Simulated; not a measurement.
**NiS: a scan of the volume**

This session on NiS sets out to follow energy and moments against volume.

Computed with an electronic-structure code (DFT PBE, scalar-relativistic, plane waves, PAW, unless a step's input says otherwise).

## (1) Starting point

It takes space group P6_3/mmc (No. 194, hexagonal). Conventional cell: a = 3.425 Å, b = 3.425 Å, c = 5.340 Å, α = 90.00°, β = 90.00°, γ = 120.00°. Ni (site symmetry -3m) is surrounded by 6 S at 2.39 Å and 2 Ni at 2.67 Å. S (site symmetry -6m2) is surrounded by 6 Ni at 2.39 Å.

Coordinates:

```
CELL_PARAMETERS angstrom
3.42500 0.00000 0.00000
-1.71250 2.96614 0.00000
0.00000 0.00000 5.34000
ATOMIC_POSITIONS crystal
Ni 0.00000 0.00000 0.00000
Ni 0.00000 0.00000 0.50000
S 0.33333 0.66667 0.25000
S 0.66667 0.33333 0.75000
```

Source of the structure: the Crystallography Open Database. It is taken as it stands there.

## (2) The base run, which the others are set against

input.yaml

```yaml
crystal:
  lattice:
    - [3.4250012956, 0.0, 0.0]
    - [-1.7125006478, 2.96613813, 0.0]
    - [0.0, 0.0, 5.34]
  atoms:
    - { symbol: Ni, position: [0.0, 0.0, 0.0], spin: 0.36 }
    - { symbol: Ni, position: [0.0, 0.0, 0.5], spin: -0.36 }
    - { symbol: S, position: [0.3333333333, 0.6666666667, 0.25] }
    - { symbol: S, position: [0.6666666667, 0.3333333333, 0.75] }
basis:
  ecutwfc: 420
kpoints:
  mp_grid: { grid: [12, 12, 8] }
hamiltonian:
  xc: pbe
scf:
  occupations: { method: gaussian, width: 0.1 }
output:
  forces: true
  stress: true
  eigenvalues: true
  populations: true
magnetization:
  spin_polarized: true
```

It was run beforehand and gave: -3371.1607 eV/atom at zero smearing, pressure -1.58 GPa, largest force 0.000 eV/Å, no gap on the mesh, site moments Ni +0.18, Ni -0.18 μB, in 22 SCF cycles and 53 s.

## (3) V/V0 = 0.8, start: antiferromagnetic in the cell, signs +-

input.yaml

```yaml
crystal:
  lattice:
    - [3.1794895538, 0.0, 0.0]
    - [-1.5897447769, 2.7535187246, 0.0]
    - [0.0, 0.0, 4.9572168743]
  atoms:
    - { symbol: Ni, position: [0.0, 0.0, 0.0], spin: 2.0 }
    - { symbol: Ni, position: [0.0, 0.0, 0.5], spin: -2.0 }
    - { symbol: S, position: [0.3333333333, 0.6666666667, 0.25] }
    - { symbol: S, position: [0.6666666667, 0.3333333333, 0.75] }
basis:
  ecutwfc: 420
kpoints:
  mp_grid: { grid: [12, 12, 8] }
hamiltonian:
  xc: pbe
scf:
  occupations: { method: gaussian, width: 0.1 }
  lower_state_search: "off"
output:
  forces: true
  stress: true
  eigenvalues: true
  populations: true
magnetization:
  spin_polarized: true
```

Started as:

```
$ dft run input.yaml --threads 1 --pin off --max-ram 2560MiB --backend cpu --events-out ev --progress --plain --runs-dir out
```

## (4) V/V0 = 0.86, start: antiferromagnetic in the cell, signs +-

Changes to input.yaml since step 3:

```diff
@@ -2,5 +2,5 @@
   lattice:
-    - [3.1794895538, 0.0, 0.0]
-    - [-1.5897447769, 2.7535187246, 0.0]
-    - [0.0, 0.0, 4.9572168743]
+    - [3.2570684861, 0.0, 0.0]
+    - [-1.628534243, 2.8207040508, 0.0]
+    - [0.0, 0.0, 5.0781720106]
   atoms:
```

## (5) V/V0 = 0.92, start: antiferromagnetic in the cell, signs +-

Changes to input.yaml since step 4:

```diff
@@ -2,5 +2,5 @@
   lattice:
-    - [3.2570684861, 0.0, 0.0]
-    - [-1.628534243, 2.8207040508, 0.0]
-    - [0.0, 0.0, 5.0781720106]
+    - [3.3311179899, 0.0, 0.0]
+    - [-1.6655589949, 2.8848328023, 0.0]
+    - [0.0, 0.0, 5.193624332]
   atoms:
@@ -24,2 +24,6 @@
   populations: true
+  write_density: true
+  write_potential: true
+  elf: true
+  volumetric_format: npy
 magnetization:
```

## (6) V/V0 = 0.96, start: antiferromagnetic in the cell, signs +-

Changes to input.yaml since step 5:

```diff
@@ -2,5 +2,5 @@
   lattice:
-    - [3.3311179899, 0.0, 0.0]
-    - [-1.6655589949, 2.8848328023, 0.0]
-    - [0.0, 0.0, 5.193624332]
+    - [3.3787118199, 0.0, 0.0]
+    - [-1.68935591, 2.9260502681, 0.0]
+    - [0.0, 0.0, 5.2678289908]
   atoms:
@@ -24,6 +24,2 @@
   populations: true
-  write_density: true
-  write_potential: true
-  elf: true
-  volumetric_format: npy
 magnetization:
```

## (7) V/V0 = 1.04, start: antiferromagnetic in the cell, signs +-

Changes to input.yaml since step 6:

```diff
@@ -2,5 +2,5 @@
   lattice:
-    - [3.3787118199, 0.0, 0.0]
-    - [-1.68935591, 2.9260502681, 0.0]
-    - [0.0, 0.0, 5.2678289908]
+    - [3.4700722707, 0.0, 0.0]
+    - [-1.7350361354, 3.0051707394, 0.0]
+    - [0.0, 0.0, 5.4102712164]
   atoms:
```

## (8) V/V0 = 1.1, start: antiferromagnetic in the cell, signs +-

Changes to input.yaml since step 7:

```diff
@@ -2,5 +2,5 @@
   lattice:
-    - [3.4700722707, 0.0, 0.0]
-    - [-1.7350361354, 3.0051707394, 0.0]
-    - [0.0, 0.0, 5.4102712164]
+    - [3.5355607329, 0.0, 0.0]
+    - [-1.7677803664, 3.0618854113, 0.0]
+    - [0.0, 0.0, 5.5123758165]
   atoms:
```

## (9) V/V0 = 1.18, start: antiferromagnetic in the cell, signs +-

Changes to input.yaml since step 8:

```diff
@@ -2,5 +2,5 @@
   lattice:
-    - [3.5355607329, 0.0, 0.0]
-    - [-1.7677803664, 3.0618854113, 0.0]
-    - [0.0, 0.0, 5.5123758165]
+    - [3.6192735521, 0.0, 0.0]
+    - [-1.8096367761, 3.1343828394, 0.0]
+    - [0.0, 0.0, 5.6428944401]
   atoms:
```

(Steps that only read results are left out.)

What results come out of these runs, taken together? Wanted: lowest point, start “antiferromagnetic in the cell, signs +-”.

The runs gave:

```
                                                     quantity        value
lowest point, start “antiferromagnetic in the cell, signs +-”  V/V0 = 1.00
```

In words: For the start “antiferromagnetic in the cell, signs +-” the lowest point lies at V/V0 = 1.00. The pressure passes through zero near V/V0 = 0.989, about 13.41 Å³/atom. The moments vanish at V/V0 = 0.96 and below and stand from 1.00 up, reaching 0.93 μB: expansion narrows the bands and favours magnetism.

Run times: 8 of the runs behind this (PBE single point; inputs of 4 atoms) took 15 to 53 s of wall time each (median 22 s), on one thread of Intel Xeon Platinum 8581C (Emerald Rapids). The hosts were shared, so the times are rough. The program was a development build.
